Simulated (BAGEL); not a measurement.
**ZnAlH3O (SMILES [OH][AlH][ZnH]): HF/def2-SVPD (density fitting with qzvpp-jkfit)**

What is the vertical singlet–triplet gap of ZnAlH3O at HF/def2-SVPD (density fitting with qzvpp-jkfit)? 

The calculation is run with BAGEL 1.2.2.

10 further runs of the same task are left out: 2 for a known fault of the program, 8 that didn't finish. Runs told in other sessions of the task aren't counted.

**1. Starting point**

ZnAlH3O has 6 atoms, charge 0, and is taken as a singlet. As SMILES, `[OH][AlH][ZnH]`. Geometry: a GFN2-xTB relaxation, a rough one for these elements and not checked as a minimum. This is one conformer, not always the lowest.

Bond lengths: O1–Al2 1.650 Å, Al2–Zn3 2.463 Å, O1–H4 0.950 Å, Al2–H5 1.565 Å, Zn3–H6 1.604 Å. Angles: O1–Al2–Zn3 113.5°, O1–Al2–H5 117.7°, Zn3–Al2–H5 128.8°, Al2–O1–H4 173.7°, Al2–Zn3–H6 170.5°.

**2. The energy at HF/def2-SVPD (density fitting with qzvpp-jkfit)**

input.json

```json
{ "bagel" : [

{
  "title" : "molecule",
  "basis" : "def2-svpd.json",
  "df_basis" : "qzvpp-jkfit",
  "angstrom" : true,
  "geometry" : [
    { "atom" : "O", "xyz" : [   -1.340940,   -0.558630,   -0.769130 ] },
    { "atom" : "Al", "xyz" : [   -0.108520,    0.521700,   -0.580810 ] },
    { "atom" : "Zn", "xyz" : [    1.366890,    0.005720,    1.322370 ] },
    { "atom" : "H", "xyz" : [   -2.077920,   -1.126140,   -0.962690 ] },
    { "atom" : "H", "xyz" : [   -0.008870,    1.697680,   -1.609220 ] },
    { "atom" : "H", "xyz" : [    2.169360,   -0.540320,    2.599480 ] }
  ]
},
{ "title" : "hf", "charge" : 0 },
{ "title" : "print", "file" : "orbitals.molden", "orbitals" : true }

]}
```

The basis set def2-SVPD is read from a file made from the Basis Set Exchange's data (not shown).

Started as:

```sh
$ BAGEL_NUM_THREADS=1 BAGEL input.json > input.out
```

Standard output:

```text
* using 1 threads per process

  ===============================================================
  ===============================================================

  *** Geometry ***

  { "atom" : "O", "xyz" : [     -2.534009,     -1.055658,     -1.453445 ] },
  { "atom" : "Al", "xyz" : [     -0.205073,      0.985870,     -1.097572 ] },
  { "atom" : "Zn", "xyz" : [      2.583048,      0.010809,      2.498917 ] },
  { "atom" : "H", "xyz" : [     -3.926700,     -2.128096,     -1.819220 ] },
  { "atom" : "H", "xyz" : [     -0.016762,      3.208150,     -3.040985 ] },
  { "atom" : "H", "xyz" : [      4.099496,     -1.021057,      4.912305 ] },

  Number of auxiliary basis functions:      523

  Since a DF basis is specified, we compute 2- and 3-index integrals:
    o Being stored without compression. Storage requirement is 0.046 GB

  Number of basis functions:      105
  Number of electrons      :       54

    * METHOD: MOLECULE                             0.32

  *** RHF ***

  === Nuclear Repulsion ===
   187.6812030773

      * DIIS with orbital gradients will be used.

  === RHF iteration (def2-svpd.json) ===
      0      -2095.72514858          0.02094179           0.12
      1      -2095.84764566          0.01807319           0.11
      2      -2095.98268419          0.00129937           0.11
      3      -2095.98465207          0.00024098           0.11
      4      -2095.98471853          0.00005970           0.11
      5      -2095.98472271          0.00002909           0.11
      6      -2095.98472352          0.00001198           0.11
      7      -2095.98472369          0.00000327           0.11
      8      -2095.98472371          0.00000134           0.11
      9      -2095.98472371          0.00000047           0.11
     10      -2095.98472371          0.00000012           0.11
     11      -2095.98472371          0.00000004           0.11
     12      -2095.98472371          0.00000002           0.11
     13      -2095.98472371          0.00000000           0.11
    * SCF iteration converged.

    * Permanent dipole moment:
           (    0.344036,     0.081265,     0.243060) a.u.

    * METHOD: HF                                   1.85

    * METHOD: PRINT                                0.03

  ===============================================================
```

It took 2.3 s on 1 thread of Arm Neoverse V1, shared host; peak memory 0.16 GiB.

**3. The triplet**

calc.json

```json
{ "bagel" : [

{
  "title" : "molecule",
  "basis" : "def2-svpd.json",
  "df_basis" : "qzvpp-jkfit",
  "angstrom" : true,
  "geometry" : [
    { "atom" : "O", "xyz" : [      -1.340940,      -0.558630,      -0.769130 ] },
    { "atom" : "Al", "xyz" : [      -0.108520,       0.521700,      -0.580810 ] },
    { "atom" : "Zn", "xyz" : [       1.366890,       0.005720,       1.322370 ] },
    { "atom" : "H", "xyz" : [      -2.077920,      -1.126140,      -0.962690 ] },
    { "atom" : "H", "xyz" : [      -0.008870,       1.697680,      -1.609220 ] },
    { "atom" : "H", "xyz" : [       2.169360,      -0.540320,       2.599480 ] }
  ]
},

{ "title" : "uhf", "nopen" : 2 },

{ "title" : "print", "file" : "orbitals.molden", "orbitals" : true }

]}
```

The basis set def2-SVPD is read from a file made from the Basis Set Exchange's data (not shown).

Started as:

```sh
$ BAGEL_NUM_THREADS=1 BAGEL calc.json > calc.out
```

Standard output:

```text
* using 1 threads per process

  ===============================================================
  ===============================================================

  *** Geometry ***

  { "atom" : "O", "xyz" : [     -2.534009,     -1.055658,     -1.453445 ] },
  { "atom" : "Al", "xyz" : [     -0.205073,      0.985870,     -1.097572 ] },
  { "atom" : "Zn", "xyz" : [      2.583048,      0.010809,      2.498917 ] },
  { "atom" : "H", "xyz" : [     -3.926700,     -2.128096,     -1.819220 ] },
  { "atom" : "H", "xyz" : [     -0.016762,      3.208150,     -3.040985 ] },
  { "atom" : "H", "xyz" : [      4.099496,     -1.021057,      4.912305 ] },

  Number of auxiliary basis functions:      523

  Since a DF basis is specified, we compute 2- and 3-index integrals:
    o Being stored without compression. Storage requirement is 0.046 GB

  Number of basis functions:      105
  Number of electrons      :       54

    * METHOD: MOLECULE                             0.32

  *** Open-shell HF ***

  === Nuclear Repulsion ===
   187.6812030773

      * DIIS with orbital gradients will be used.

  === UHF iteration (def2-svpd.json) ===
      0      -2095.45147099          0.04301855           0.22
      1      -2095.39798039          0.06060517           0.22
      2      -2095.55052731          0.04438561           0.22
      3      -2095.84074916          0.00390665           0.22
      4      -2095.85688093          0.00238334           0.22
      5      -2095.86517177          0.00160321           0.22
      6      -2095.86998696          0.00136105           0.22
      7      -2095.87363868          0.00130926           0.22
      8      -2095.87675437          0.00128612           0.22
      9      -2095.88570322          0.00104593           0.22
     10      -2095.89202722          0.00063067           0.22
     11      -2095.89228134          0.00046363           0.22
     12      -2095.89315017          0.00018069           0.22
     13      -2095.89319452          0.00007221           0.21
     14      -2095.89319937          0.00003655           0.22
     15      -2095.89320113          0.00001305           0.22
     16      -2095.89320146          0.00000745           0.22
     17      -2095.89320155          0.00000476           0.22
     18      -2095.89320162          0.00000183           0.22
     19      -2095.89320163          0.00000100           0.22
     20      -2095.89320163          0.00000071           0.22
     21      -2095.89320163          0.00000042           0.22
     22      -2095.89320163          0.00000020           0.22
     23      -2095.89320163          0.00000012           0.23
     24      -2095.89320163          0.00000009           0.24
     25      -2095.89320163          0.00000006           0.24
     26      -2095.89320163          0.00000003           0.24
     27      -2095.89320163          0.00000002           0.24
     28      -2095.89320163          0.00000001           0.23
     29      -2095.89320163          0.00000001           0.22
    * SCF iteration converged.

    * S^2 (UHF) is 2.0086

    * Permanent dipole moment:
           (    0.219142,     0.140487,     0.078078) a.u.

    * METHOD: UHF                                  6.94

    * METHOD: PRINT                                0.03

  ===============================================================
```

It took 7.5 s on 1 thread of Arm Neoverse V1, shared host; peak memory 0.16 GiB.

**4. Outcome**

At HF/def2-SVPD (density fitting with qzvpp-jkfit):

| quantity | value |
| --- | --- |
| singlet: total energy | -2095.98472 Eh |
| singlet: dipole moment | 1.09 D |
| singlet: HOMO energy | -8.66 eV |
| singlet: LUMO energy | 0.64 eV |
| singlet: HOMO–LUMO gap | 9.29 eV |
| triplet: total energy | -2095.89320 Eh |
| triplet: dipole moment | 0.69 D |
| triplet: ⟨S²⟩ | 2.009 |
| vertical energy of the triplet above the singlet | 2.490 eV |

What this shows: At this shape the triplet lies 2.49 eV (240 kJ/mol) above the singlet.
